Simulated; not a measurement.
# Li3ReBi: one candidate structure, part 2 of 3

Where does Li3ReBi go from the start given, BaTiO3 type (P4/mmm, No. 123)?

DFT PBE, scalar-relativistic, plane waves, PAW. Earlier steps stand in the parts before.

### Step 3. Coarse relaxation

Contents of input.yaml:

```yaml
crystal:
  lattice:
    - [4.1178078238, 0.0, 0.0]
    - [0.0, 4.1178078238, 0.0]
    - [0.0, 0.0, 4.1365447863]
  atoms:
    - { symbol: Li, position: [0.5, 0.5, 0.0] }
    - { symbol: Li, position: [0.5, 0.0, 0.5] }
    - { symbol: Li, position: [0.0, 0.5, 0.5] }
    - { symbol: Re, position: [0.0, 0.0, 0.0] }
    - { symbol: Bi, position: [0.5, 0.5, 0.5] }
basis:
  ecutwfc: 420
kpoints:
  mp_grid: { grid: [4, 4, 4] }
hamiltonian:
  xc: pbe
scf:
  occupations: { method: gaussian, width: 0.1 }
  lower_state_search: "off"
output:
  forces: true
  stress: true
  eigenvalues: true
relax:
  adjacent_minimum: "off"
  f_tol: 0.04
  max_steps: 70
  cell: { stress_tol: 0.4 }
```

On the command line:

```
dft run input.yaml --threads 1 --pin off --max-ram 2560MiB --backend cpu --events-out ev --progress --plain --runs-dir out
```

Log:

```text
Warning: RAYON_NUM_THREADS=1 ignored (pool sized by the plan → 1); use --threads N
Engine: dft, aarch64-unknown-linux-gnu
Pseudopotentials: kind: paw
Pseudopotential: Li, paw, valence charge 3, recommended cutoff 420 eV (normal), Li.paw
Pseudopotential: Re, paw, valence charge 15, recommended cutoff 420 eV (normal), Re.paw
Pseudopotential: Bi, paw, valence charge 15, recommended cutoff 420 eV (normal), Bi.paw
Functional definition: PBE
  parameter kappa = 0.804
  parameter beta = 0.06672455060314922
  exchange = pbe_x(kappa = kappa, mu = beta*pi^2/3)
  correlation = pbe_c(beta = beta)
Crystal: 5 atoms, lattice volume = 70.141 Å³
Basis set: ecut = 420 eV, 1357 PW (Γ), exchange–correlation on 60×60×60 points (8 copies of the dense FFT grid, shifted against one another)
Bands: 25, of which v1, the nominal top of the filled ones, is band 20 counted from 1 (19 counted from 0)
Symmetry: 16 space group operations
Space group: P4/mmm (ITA 123), of the structure as read, at distance tolerance 4.1e-5 Å
k-points: 18 of 64
Non-local potential: Li, projectors of the file, l = 0: 3, l = 1: 2, l = 2: 1
Non-local potential: Re, projectors of the file, l = 0: 3, l = 1: 2, l = 2: 2, l = 3: 1
Non-local potential: Bi, projectors of the file, l = 0: 2, l = 1: 2, l = 2: 2, l = 3: 2
PAW form: soft (Blöchl's): semilocal exchange-correlation on the pseudo side does not see the compensation charge
PAW one-centre angular grid: Li, 110 points (default); XC on 64 Gauss nodes
PAW one-centre angular grid: Re, 590 points (default); XC on 64 Gauss nodes
PAW one-centre angular grid: Bi, 590 points (default); XC on 64 Gauss nodes
Initial density: superposition of atomic densities (neutral atoms: chi_scale 0, normalization atom), corrected by the library's trained network
Initial wavefunctions: pseudopotential atomic-orbital guess
Functional: x = pbe(κ = 0.804, μ = 0.2195149727645171), c = pbe(β = 0.06672455060314922)
SCF iter   1: F=—  HF=-23868.941597 eV  |F-HF|=—  |Δ(HF+E_count)|=         —  Δρ=1.82e-2  dr2=7.74e-2  ethr=1.77e-3  ⟨swp⟩=6.2  Hψ=1905  notcnv=0
preconditioner: auto → Kerker (q_TF=auto, 2.474 Å⁻¹)  [metal: Δε(μ)=0.012 eV  Ē_g=6.179 eV  σ=0.100 eV  W_gap=0.06  n_scr=18 (ndim 8)  ℏωp=17.2 eV  f_vac=0.000  D(μ)=6.44/eV (n_scr^D=80)]
SCF iter   2: F=—  HF=-23868.937531 eV  |F-HF|=—  |Δ(HF+E_count)|=   4.07e-3  Δρ=9.66e-3  dr2=2.48e-2  ethr=1.98e-4  ⟨swp⟩=1.0  Hψ=594  notcnv=0
SCF iter   3: F=—  HF=-23868.936171 eV  |F-HF|=—  |Δ(HF+E_count)|=   1.36e-3  Δρ=8.15e-4  dr2=4.13e-4  ethr=6.36e-5  ⟨swp⟩=1.1  Hψ=448  notcnv=0
SCF iter   4: F=—  HF=-23868.936271 eV  |F-HF|=—  |Δ(HF+E_count)|=   9.93e-5  Δρ=2.27e-4  dr2=2.74e-5  ethr=1.06e-6  ⟨swp⟩=2.1  Hψ=596  notcnv=0
SCF iter   5: F=—  HF=-23868.936352 eV  |F-HF|=—  |Δ(HF+E_count)|=   8.10e-5  Δρ=7.45e-5  dr2=2.84e-6  ethr=7.02e-8  ⟨swp⟩=2.3  Hψ=810  notcnv=0
SCF iter   6: F=—  HF=-23868.936351 eV  |F-HF|=—  |Δ(HF+E_count)|=   1.39e-7  Δρ=2.00e-5  dr2=1.89e-7  ethr=7.29e-9  ⟨swp⟩=2.0  Hψ=768  notcnv=0
SCF iter   7: F=-23868.936351 eV  HF=-23868.936351 eV  |F-HF|=3.63e-9  |Δ(HF+E_count)|=   5.11e-8  Δρ=5.15e-6  dr2=1.67e-8  ethr=2.56e-10  ⟨swp⟩=5.5  Hψ=1672  notcnv=0
SCF 1 converged in 7 iterations: F = -23868.936351 eV  dr2 = 1.67e-8
relax step   1: F+E_penalty+E_count = -23868.93635149 eV  Δ(F+E_penalty+E_count) = +0.000e0 eV  max|allowed force component| = 9.944e-29 eV/Å  Δτ_max = 0.0000 Å  P = +29.428 GPa  Ω = 70.141 Å³  (7 SCF iters, dr2 threshold 1.00e-7 eV, accepted)
Crystal: 5 atoms, lattice volume = 80.844 Å³
Basis set: ecut = 420 eV, 1575 PW (Γ), exchange–correlation on 60×60×60 points (8 copies of the dense FFT grid, shifted against one another)
Initial density: handed on by an earlier stage of this run
Initial wavefunctions: those handed on with the density
iter 1 solved again at ethr=4.12e-4 eV; its pass at ethr=3.10e-3 eV (dr2=1.61e-1 eV) is discarded
SCF iter   1: F=—  HF=-23870.386437 eV  |F-HF|=—  |Δ(HF+E_count)|=         —  Δρ=1.03e-2  dr2=1.58e-1  ethr=4.12e-4  ⟨swp⟩=1.0  Hψ=2632  notcnv=0
preconditioner: auto → Resta (q_TF=auto, 2.416 Å⁻¹)  ε∞=9.3  [insulator: Δε(μ)=0.212 eV  Ē_g=5.562 eV  σ=0.100 eV  W_gap=0.53  n_scr=18 (ndim 8)  ℏωp=16.0 eV  f_vac=0.000  D(μ)=8.41/eV (n_scr^D=92)  ε∞_Penn≈9.3]
SCF iter   2: F=—  HF=-23870.365141 eV  |F-HF|=—  |Δ(HF+E_count)|=   2.13e-2  Δρ=4.69e-3  dr2=3.46e-2  ethr=4.04e-4  ⟨swp⟩=1.0  Hψ=450  notcnv=0
SCF iter   3: F=—  HF=-23870.359394 eV  |F-HF|=—  |Δ(HF+E_count)|=   5.75e-3  Δρ=6.59e-4  dr2=2.79e-4  ethr=8.88e-5  ⟨swp⟩=1.9  Hψ=515  notcnv=0
SCF iter   4: F=—  HF=-23870.359671 eV  |F-HF|=—  |Δ(HF+E_count)|=   2.77e-4  Δρ=1.67e-4  dr2=3.53e-5  ethr=7.17e-7  ⟨swp⟩=2.6  Hψ=755  notcnv=0
SCF iter   5: F=—  HF=-23870.359669 eV  |F-HF|=—  |Δ(HF+E_count)|=   1.35e-6  Δρ=8.19e-5  dr2=3.92e-6  ethr=9.06e-8  ⟨swp⟩=1.8  Hψ=489  notcnv=0
SCF iter   6: F=-23870.359669 eV  HF=-23870.359669 eV  |F-HF|=1.28e-7  |Δ(HF+E_count)|=   4.73e-7  Δρ=2.63e-5  dr2=3.41e-7  ethr=1.28e-9  ⟨swp⟩=5.9  Hψ=2005  notcnv=0
SCF 2 converged in 6 iterations: F = -23870.359669 eV  dr2 = 3.41e-7
relax step   2: F+E_penalty+E_count = -23870.35966871 eV  Δ(F+E_penalty+E_count) = -1.423e0 eV  max|allowed force component| = 6.548e-30 eV/Å  Δτ_max = 0.0000 Å  P = +14.821 GPa  Ω = 80.844 Å³  energy of the carried Pulay correction = -2.571e-3 eV  (6 SCF iters, dr2 threshold 5.00e-7 eV, accepted)
Crystal: 5 atoms, lattice volume = 92.545 Å³
Basis set: ecut = 420 eV, 1839 PW (Γ), exchange–correlation on 60×60×60 points (8 copies of the dense FFT grid, shifted against one another)
iter 1 solved again at ethr=6.64e-4 eV; its pass at ethr=3.10e-3 eV (dr2=2.59e-1 eV) is discarded
SCF iter   1: F=—  HF=-23871.124197 eV  |F-HF|=—  |Δ(HF+E_count)|=         —  Δρ=1.13e-2  dr2=2.53e-1  ethr=6.64e-4  ⟨swp⟩=1.0  Hψ=2849  notcnv=0
preconditioner: auto → Resta (q_TF=auto, 2.362 Å⁻¹)  ε∞=9.7  [insulator: Δε(μ)=0.195 eV  Ē_g=5.057 eV  σ=0.100 eV  W_gap=0.51  n_scr=18 (ndim 8)  ℏωp=14.9 eV  f_vac=0.000  D(μ)=10.12/eV (n_scr^D=146)  ε∞_Penn≈9.7]
SCF iter   2: F=—  HF=-23871.100755 eV  |F-HF|=—  |Δ(HF+E_count)|=   2.34e-2  Δρ=5.40e-3  dr2=6.29e-2  ethr=6.49e-4  ⟨swp⟩=1.0  Hψ=450  notcnv=0
preconditioner: auto → Kerker (q_TF=auto, 2.362 Å⁻¹)  [metal: Δε(μ)=0.012 eV  Ē_g=5.053 eV  σ=0.100 eV  W_gap=0.07  n_scr=18 (ndim 8)  ℏωp=14.9 eV  f_vac=0.000  D(μ)=9.33/eV (n_scr^D=122)]
SCF iter   3: F=—  HF=-23871.093026 eV  |F-HF|=—  |Δ(HF+E_count)|=   7.73e-3  Δρ=8.30e-4  dr2=1.61e-3  ethr=1.61e-4  ⟨swp⟩=1.7  Hψ=471  notcnv=0
SCF iter   4: F=—  HF=-23871.093011 eV  |F-HF|=—  |Δ(HF+E_count)|=   1.43e-5  Δρ=1.86e-4  dr2=1.99e-5  ethr=4.13e-6  ⟨swp⟩=2.0  Hψ=527  notcnv=0
SCF iter   5: F=—  HF=-23871.093274 eV  |F-HF|=—  |Δ(HF+E_count)|=   2.63e-4  Δρ=9.00e-5  dr2=4.90e-6  ethr=5.10e-8  ⟨swp⟩=2.0  Hψ=771  notcnv=0
SCF iter   6: F=—  HF=-23871.093275 eV  |F-HF|=—  |Δ(HF+E_count)|=   5.48e-7  Δρ=5.29e-5  dr2=1.83e-6  ethr=1.26e-8  ⟨swp⟩=2.8  Hψ=789  notcnv=0
SCF iter   7: F=-23871.093274 eV  HF=-23871.093274 eV  |F-HF|=2.87e-8  |Δ(HF+E_count)|=   2.71e-7  Δρ=8.65e-6  dr2=8.17e-8  ethr=1.28e-9  ⟨swp⟩=3.2  Hψ=1689  notcnv=0
SCF 3 converged in 7 iterations: F = -23871.093274 eV  dr2 = 8.17e-8
relax step   3: F+E_penalty+E_count = -23871.09327440 eV  Δ(F+E_penalty+E_count) = -7.336e-1 eV  max|allowed force component| = 3.956e-29 eV/Å  Δτ_max = 0.0000 Å  P = +6.132 GPa  Ω = 92.545 Å³  energy of the carried Pulay correction = -4.997e-3 eV  (7 SCF iters, dr2 threshold 5.00e-7 eV, accepted)
Crystal: 5 atoms, lattice volume = 105.596 Å³
Basis set: ecut = 420 eV, 2103 PW (Γ), exchange–correlation on 60×60×60 points (8 copies of the dense FFT grid, shifted against one another)
iter 1 solved again at ethr=1.02e-3 eV; its pass at ethr=3.10e-3 eV (dr2=3.99e-1 eV) is discarded
SCF iter   1: F=—  HF=-23871.390596 eV  |F-HF|=—  |Δ(HF+E_count)|=         —  Δρ=1.23e-2  dr2=3.93e-1  ethr=1.02e-3  ⟨swp⟩=1.0  Hψ=2828  notcnv=0
preconditioner: auto → Kerker (q_TF=auto, 2.311 Å⁻¹)  [metal: Δε(μ)=0.022 eV  Ē_g=4.626 eV  σ=0.100 eV  W_gap=0.12  n_scr=26 (ndim 8)  ℏωp=14.0 eV  f_vac=0.000  D(μ)=9.93/eV (n_scr^D=122)]
SCF iter   2: F=—  HF=-23871.354740 eV  |F-HF|=—  |Δ(HF+E_count)|=   3.59e-2  Δρ=6.37e-3  dr2=1.15e-1  ethr=1.01e-3  ⟨swp⟩=1.1  Hψ=453  notcnv=0
SCF iter   3: F=—  HF=-23871.340210 eV  |F-HF|=—  |Δ(HF+E_count)|=   1.45e-2  Δρ=8.30e-4  dr2=1.46e-3  ethr=2.96e-4  ⟨swp⟩=1.8  Hψ=490  notcnv=0
SCF iter   4: F=—  HF=-23871.340333 eV  |F-HF|=—  |Δ(HF+E_count)|=   1.23e-4  Δρ=2.50e-4  dr2=4.91e-5  ethr=3.76e-6  ⟨swp⟩=2.1  Hψ=745  notcnv=0
SCF iter   5: F=—  HF=-23871.340595 eV  |F-HF|=—  |Δ(HF+E_count)|=   2.62e-4  Δρ=1.49e-4  dr2=1.76e-5  ethr=1.26e-7  ⟨swp⟩=2.6  Hψ=804  notcnv=0
SCF iter   6: F=—  HF=-23871.340598 eV  |F-HF|=—  |Δ(HF+E_count)|=   2.56e-6  Δρ=1.33e-4  dr2=1.40e-5  ethr=4.52e-8  ⟨swp⟩=2.6  Hψ=783  notcnv=0
SCF iter   7: F=—  HF=-23871.340596 eV  |F-HF|=—  |Δ(HF+E_count)|=   1.74e-6  Δρ=2.20e-5  dr2=5.66e-7  ethr=3.60e-8  ⟨swp⟩=1.0  Hψ=450  notcnv=0
SCF iter   8: F=-23871.340596 eV  HF=-23871.340596 eV  |F-HF|=2.71e-9  |Δ(HF+E_count)|=   1.64e-8  Δρ=3.05e-6  dr2=1.36e-8  ethr=1.28e-9  ⟨swp⟩=4.4  Hψ=1708  notcnv=0
SCF 4 converged in 8 iterations: F = -23871.340596 eV  dr2 = 1.36e-8
relax step   4: F+E_penalty+E_count = -23871.34059585 eV  Δ(F+E_penalty+E_count) = -2.473e-1 eV  max|allowed force component| = 2.966e-29 eV/Å  Δτ_max = 0.0000 Å  P = +0.329 GPa  Ω = 105.596 Å³  energy of the carried Pulay correction = -7.331e-3 eV  (8 SCF iters, dr2 threshold 5.00e-7 eV, accepted)
Basis set: ecut = 420 eV, 2103 PW (Γ), exchange–correlation on 64×64×64 points (8 copies of the dense FFT grid, shifted against one another)
Initial wavefunctions: pseudopotential atomic-orbital guess (no wavefunctions were taken with the density)
iter 1 solved again at ethr=1.62e-6 eV; its pass at ethr=3.10e-3 eV (dr2=6.33e-4 eV) is discarded
SCF iter   1: F=—  HF=-23871.398660 eV  |F-HF|=—  |Δ(HF+E_count)|=         —  Δρ=2.12e-3  dr2=5.80e-4  ethr=1.62e-6  ⟨swp⟩=3.0  Hψ=2950  notcnv=0
preconditioner: auto → Kerker (q_TF=auto, 2.311 Å⁻¹)  [metal: Δε(μ)=0.022 eV  Ē_g=4.631 eV  σ=0.100 eV  W_gap=0.12  n_scr=26 (ndim 8)  ℏωp=14.0 eV  f_vac=0.000  D(μ)=8.96/eV (n_scr^D=92)]
SCF iter   2: F=—  HF=-23871.408005 eV  |F-HF|=—  |Δ(HF+E_count)|=   9.35e-3  Δρ=1.07e-3  dr2=1.22e-4  ethr=1.49e-6  ⟨swp⟩=2.9  Hψ=831  notcnv=0
SCF iter   3: F=—  HF=-23871.411201 eV  |F-HF|=—  |Δ(HF+E_count)|=   3.20e-3  Δρ=1.31e-4  dr2=5.31e-6  ethr=3.13e-7  ⟨swp⟩=2.0  Hψ=804  notcnv=0
SCF iter   4: F=—  HF=-23871.411271 eV  |F-HF|=—  |Δ(HF+E_count)|=   7.06e-5  Δρ=1.69e-5  dr2=6.51e-7  ethr=1.36e-8  ⟨swp⟩=2.1  Hψ=792  notcnv=0
SCF iter   5: F=—  HF=-23871.411267 eV  |F-HF|=—  |Δ(HF+E_count)|=   4.66e-6  Δρ=8.21e-6  dr2=6.94e-8  ethr=1.67e-9  ⟨swp⟩=1.9  Hψ=543  notcnv=0
SCF iter   6: F=—  HF=-23871.411267 eV  |F-HF|=—  |Δ(HF+E_count)|=   2.11e-9  Δρ=4.96e-6  dr2=2.26e-8  ethr=1.78e-10  ⟨swp⟩=2.2  Hψ=625  notcnv=0
SCF iter   7: F=-23871.411267 eV  HF=-23871.411267 eV  |F-HF|=8.00e-10  |Δ(HF+E_count)|=   2.63e-9  Δρ=1.19e-6  dr2=2.14e-9  ethr=8.21e-12  ⟨swp⟩=3.1  Hψ=1473  notcnv=0
SCF 5 converged in 7 iterations: F = -23871.411267 eV  dr2 = 2.14e-9
relax step   5: F+E_penalty+E_count = -23871.41126675 eV  Δ(F+E_penalty+E_count) = -7.067e-2 eV  max|allowed force component| = 8.971e-29 eV/Å  Δτ_max = 0.0000 Å  P = +1.614 GPa  Ω = 105.596 Å³  stress off target by 1.64e0 GPa  SCF on the basis re-selected at this cell (its energy is not comparable with the rows above)  (7 SCF iters)
basis re-selected at this cell: Δ(F+E_penalty+E_count) = -7.067e-2 eV, ΔP = +1.285 GPa vs the last step (what re-selecting the basis moved, of the pressure what is left beyond the Pulay correction that the steps carried, after the strain that the cell walked since its last selection, with what the two solves' SCF thresholds leave and, on support functions, any second-order correction that the steps lacked; it is no measure of the basis error at this ecutwfc). The dense FFT grid was sized anew with the basis: this SCF ran on 32×32×32 points, the steps before it on 30×30×30, so part of this shift can come from that change (see relax.cell in the input reference). This SCF's stress stands 1.64e0 GPa from its target on what of the cell is left free (relax.cell.stress_tol is 4.00e-1 GPa) and its largest allowed force component is 8.97e-29 eV/Å (relax.f_tol is 4.00e-2 eV/Å): not within both, so this SCF does not close the relaxation
Crystal: 5 atoms, lattice volume = 110.760 Å³
Basis set: ecut = 420 eV, 2109 PW (Γ), exchange–correlation on 64×64×64 points (8 copies of the dense FFT grid, shifted against one another)
iter 1 solved again at ethr=8.00e-5 eV; its pass at ethr=3.10e-3 eV (dr2=3.12e-2 eV) is discarded
SCF iter   1: F=—  HF=-23871.445761 eV  |F-HF|=—  |Δ(HF+E_count)|=         —  Δρ=3.36e-3  dr2=3.16e-2  ethr=8.00e-5  ⟨swp⟩=1.0  Hψ=2432  notcnv=0
preconditioner: auto → Kerker (q_TF=auto, 2.293 Å⁻¹)  [metal: Δε(μ)=0.023 eV  Ē_g=4.490 eV  σ=0.100 eV  W_gap=0.13  n_scr=26 (ndim 8)  ℏωp=13.7 eV  f_vac=0.000  D(μ)=9.68/eV (n_scr^D=122)]
SCF iter   2: F=—  HF=-23871.442856 eV  |F-HF|=—  |Δ(HF+E_count)|=   2.90e-3  Δρ=1.67e-3  dr2=8.69e-3  ethr=8.00e-5  ⟨swp⟩=1.0  Hψ=450  notcnv=0
SCF iter   3: F=—  HF=-23871.441788 eV  |F-HF|=—  |Δ(HF+E_count)|=   1.07e-3  Δρ=2.44e-4  dr2=9.11e-5  ethr=2.23e-5  ⟨swp⟩=1.8  Hψ=477  notcnv=0
SCF iter   4: F=—  HF=-23871.441787 eV  |F-HF|=—  |Δ(HF+E_count)|=   8.76e-7  Δρ=5.88e-5  dr2=6.69e-6  ethr=2.34e-7  ⟨swp⟩=2.6  Hψ=791  notcnv=0
SCF iter   5: F=—  HF=-23871.441788 eV  |F-HF|=—  |Δ(HF+E_count)|=   7.96e-7  Δρ=4.33e-5  dr2=2.09e-6  ethr=1.72e-8  ⟨swp⟩=2.0  Hψ=510  notcnv=0
SCF iter   6: F=—  HF=-23871.441788 eV  |F-HF|=—  |Δ(HF+E_count)|=   7.89e-8  Δρ=2.66e-5  dr2=7.33e-7  ethr=5.35e-9  ⟨swp⟩=1.2  Hψ=453  notcnv=0
SCF iter   7: F=-23871.441788 eV  HF=-23871.441788 eV  |F-HF|=4.83e-9  |Δ(HF+E_count)|=   7.56e-8  Δρ=3.41e-6  dr2=1.87e-8  ethr=1.28e-9  ⟨swp⟩=4.3  Hψ=1413  notcnv=0
SCF 6 converged in 7 iterations: F = -23871.441788 eV  dr2 = 1.87e-8
relax step   6: F+E_penalty+E_count = -23871.44178773 eV  Δ(F+E_penalty+E_count) = -3.052e-2 eV  max|allowed force component| = 3.013e-29 eV/Å  Δτ_max = 0.0000 Å  P = +0.386 GPa  Ω = 110.760 Å³  energy of the carried Pulay correction = -8.655e-4 eV  (7 SCF iters, dr2 threshold 5.00e-7 eV, accepted)
Basis set: ecut = 420 eV, 2109 PW (Γ), exchange–correlation on 72×72×72 points (8 copies of the dense FFT grid, shifted against one another)
iter 1 solved again at ethr=1.16e-7 eV; its pass at ethr=3.10e-3 eV (dr2=4.52e-5 eV) is discarded
SCF iter   1: F=—  HF=-23871.442285 eV  |F-HF|=—  |Δ(HF+E_count)|=         —  Δρ=1.37e-4  dr2=1.20e-6  ethr=1.16e-7  ⟨swp⟩=4.4  Hψ=3256  notcnv=0
preconditioner: auto → Kerker (q_TF=auto, 2.293 Å⁻¹)  [metal: Δε(μ)=0.023 eV  Ē_g=4.492 eV  σ=0.100 eV  W_gap=0.13  n_scr=26 (ndim 8)  ℏωp=13.7 eV  f_vac=0.000  D(μ)=9.79/eV (n_scr^D=122)]
SCF iter   2: F=—  HF=-23871.442477 eV  |F-HF|=—  |Δ(HF+E_count)|=   1.92e-4  Δρ=6.93e-5  dr2=2.92e-7  ethr=3.07e-9  ⟨swp⟩=2.0  Hψ=760  notcnv=0
SCF iter   3: F=—  HF=-23871.442519 eV  |F-HF|=—  |Δ(HF+E_count)|=   4.26e-5  Δρ=3.34e-6  dr2=5.11e-9  ethr=7.50e-10  ⟨swp⟩=2.7  Hψ=729  notcnv=0
iter 4 did not close the SCF: its close was put off for the readings that it lacked (scf_convergence_deferred on its scf_iter line)
SCF iter   4: F=-23871.442519 eV  HF=-23871.442519 eV  |F-HF|=1.18e-9  |Δ(HF+E_count)|=   5.26e-8  Δρ=1.36e-6  dr2=1.96e-9  ethr=1.31e-11  ⟨swp⟩=1.9  Hψ=488  notcnv=0
iter 5 did not close the SCF: its close was put off for the readings that it lacked (scf_convergence_deferred on its scf_iter line)
SCF iter   5: F=-23871.442519 eV  HF=-23871.442519 eV  |F-HF|=4.87e-10  |Δ(HF+E_count)|=  1.86e-10  Δρ=9.28e-7  dr2=8.34e-10  ethr=5.02e-12  ⟨swp⟩=1.3  Hψ=456  notcnv=0
SCF iter   6: F=-23871.442519 eV  HF=-23871.442519 eV  |F-HF|=5.46e-11  |Δ(HF+E_count)|=  6.55e-11  Δρ=2.89e-7  dr2=9.34e-11  ethr=2.14e-12  ⟨swp⟩=2.0  Hψ=1226  notcnv=0
SCF 7 converged in 6 iterations: F = -23871.442519 eV  dr2 = 9.34e-11
relax step   7: F+E_penalty+E_count = -23871.44251924 eV  Δ(F+E_penalty+E_count) = -7.315e-4 eV  max|allowed force component| = 2.996e-29 eV/Å  Δτ_max = 0.0000 Å  P = +0.376 GPa  Ω = 110.760 Å³  stress off target by 3.79e-1 GPa  SCF on the basis re-selected at this cell (its energy is not comparable with the rows above)  (6 SCF iters)
basis re-selected at this cell: Δ(F+E_penalty+E_count) = -7.315e-4 eV, ΔP = -0.010 GPa vs the last step (what re-selecting the basis moved, of the pressure what is left beyond the Pulay correction that the steps carried, after the strain that the cell walked since its last selection, with what the two solves' SCF thresholds leave and, on support functions, any second-order correction that the steps lacked; it is no measure of the basis error at this ecutwfc). The dense FFT grid was sized anew with the basis: this SCF ran on 36×36×36 points, the steps before it on 32×32×32, so part of this shift can come from that change (see relax.cell in the input reference). This SCF's stress stands 3.79e-1 GPa from its target on what of the cell is left free (relax.cell.stress_tol is 4.00e-1 GPa) and its largest allowed force component is 3.00e-29 eV/Å (relax.f_tol is 4.00e-2 eV/Å): within both
SCF converged after 6 iterations
Free energy (F): -23871.442519 eV
Harris-Foulkes:  -23871.442519 eV  (|F-HF|=5.46e-11)
Internal energy: -23871.393546 eV  (E = F + TS)
E sigma→0 (E₀):  -23871.418033 eV
Entropy (-TS):   -0.048973 eV (-9.795 meV/atom)
Fermi energy:    6.202511 eV
--- Per-component energies (eV) ---
  E_band       = -707.311742
  E_kinetic    = 901.548729
  E_local      = -3683.836067  (includes V_loc(G=0)·N_el)
  E_nonlocal   = 514.763793
  E_hartree    = 1253.335823
  E_xc         = -578.743982
  E_vxc        = -478.678364  (∫ρ·V_xc dr)
  E_paw        = -19386.646481  (= ΣΔE_a)
  E_vpaw       = -467.781260  (= ΣTr[D̂ρ^β])
  E_aug_tail   = -0.000492  (compensation charges beyond the density's cutoff)
  E_ewald      = -2891.814869
  E_smearing   = -0.048973  (= −TS)
  E_closure    = -0.000000  (closes the sum)
  Σ components = -23871.442519   (vs F -23871.442519, Δ=0.00e0)
--- Forces (eV/Å), atoms counted from 1 ---
  atom   1  Li    -0.00000000    -0.00000000     0.00000000
  atom   2  Li    -0.00000000     0.00000000     0.00000000
  atom   3  Li    -0.00000000     0.00000000     0.00000000
  atom   4  Re     0.00000000     0.00000000     0.00000000
  atom   5  Bi    -0.00000000    -0.00000000     0.00000000
  max |Σ_I F_I| component: 3.95e-29 eV/Å
--- Stress (GPa, compression-positive) ---
        0.378902       0.000000       0.000000
        0.000000       0.378902       0.000000
        0.000000       0.000000       0.369756
  P = ⅓ Tr σ = 0.3759 GPa (3.759 kbar)
--- Band table (eV; the first three rows and the last of 18) ---
  k-point 0: bands = ["-73.3107", "-39.8184", "-39.8121", "-39.8120", "-35.1744", "-35.1744", "-35.1743", "-16.4110", "-16.4109", "-16.3137", "-16.3137", "-16.3137", "-4.6624", "3.7553", "4.1460", "4.1465", "4.1465", "5.4815", "5.4815", "6.0871", "6.0871", "6.0871", "11.0510", "11.0513", "11.0513"]
  k-point 1: bands = ["-73.3107", "-39.8174", "-39.8123", "-39.8121", "-35.1746", "-35.1744", "-35.1744", "-16.4191", "-16.4110", "-16.3145", "-16.3145", "-16.3137", "-4.6548", "2.6580", "4.1646", "4.1646", "5.4347", "5.4759", "6.1027", "6.1030", "6.2674", "6.2674", "9.3648", "10.1313", "10.1313"]
  k-point 2: bands = ["-73.3107", "-39.8163", "-39.8127", "-39.8121", "-35.1748", "-35.1744", "-35.1744", "-16.4272", "-16.4109", "-16.3153", "-16.3153", "-16.3136", "-4.6470", "2.1914", "4.1745", "4.1745", "5.4703", "6.1185", "6.2625", "6.5519", "6.5519", "7.2985", "7.5048", "9.2315", "9.2315"]
  k-point 17: bands = ["-73.3107", "-39.8128", "-39.8128", "-39.8127", "-35.1748", "-35.1748", "-35.1748", "-16.4353", "-16.4352", "-16.3169", "-16.3169", "-16.3169", "-4.7091", "3.9327", "3.9327", "3.9327", "5.6381", "6.3766", "6.3768", "6.4353", "6.4353", "6.4353", "6.9892", "6.9892", "6.9892"]
--- Relaxed structure (5 steps of the walk, 5 accepted, 2 SCFs on fresh bases) ---
  F+E_penalty+E_count = -23871.44251924 eV   max|allowed force component| = 2.996e-29 eV/Å   (the final SCF, on the basis selected at the relaxed cell)
  cell:  # Å, volume = 110.7602 Å³
    - [4.802231940481725, -6.153656430607099e-33, 0.0]
    - [-6.153656430607099e-33, 4.802231940481725, 0.0]
    - [0.0, 0.0, 4.802831550969504]
  atoms:
    - { symbol: Li, position: [0.5, 0.5, 0.0] }
    - { symbol: Li, position: [0.5, 2.1375698127735295e-36, 0.5] }
    - { symbol: Li, position: [-2.1192999853138156e-36, 0.5, 0.5] }
    - { symbol: Re, position: [-5.773265477234324e-36, -1.607744816445002e-36, 0.0] }
    - { symbol: Bi, position: [0.5, 0.5, 0.5] }
```

Wall time 19 s (1 thread of Arm Neoverse V2, shared host); peak memory 0.39 GiB.

The steps of the relaxation:

| step | energy from step 1 (eV/cell) | largest force component (eV/Å) | pressure (GPa) | volume (Å³) |
| --- | --- | --- | --- | --- |
| 1 | 0.0000 | 0.0000 | 29.43 | 70.14 |
| 2 | -1.4233 | 0.0000 | 14.82 | 80.84 |
| 3 | -2.1569 | 0.0000 | 6.13 | 92.54 |
| 4 | -2.4042 | 0.0000 | 0.33 | 105.60 |
| 5 | -2.4749 | 0.0000 | 1.61 | 105.60 |
| 6 | -2.5054 | 0.0000 | 0.39 | 110.76 |
| 7 | -2.5062 | 0.0000 | 0.38 | 110.76 |

Step 1 is the start. Steps 5, 7 each repeat the geometry before them on a plane-wave basis chosen anew, so the energy can jump there without any move.

|  | before | after | change |
| --- | --- | --- | --- |
| a (Å) | 4.118 | 4.802 | +16.6 % |
| b (Å) | 4.118 | 4.802 | +16.6 % |
| c (Å) | 4.137 | 4.803 | +16.1 % |
| volume (Å³/atom) | 14.03 | 22.15 | +57.9 % |
| shortest distance (Å) | 2.059 | 2.401 | +16.6 % |
| space group (0.01 Å) | P4/mmm | Pm-3m | changed |

(Continued in part 3 of 3.)
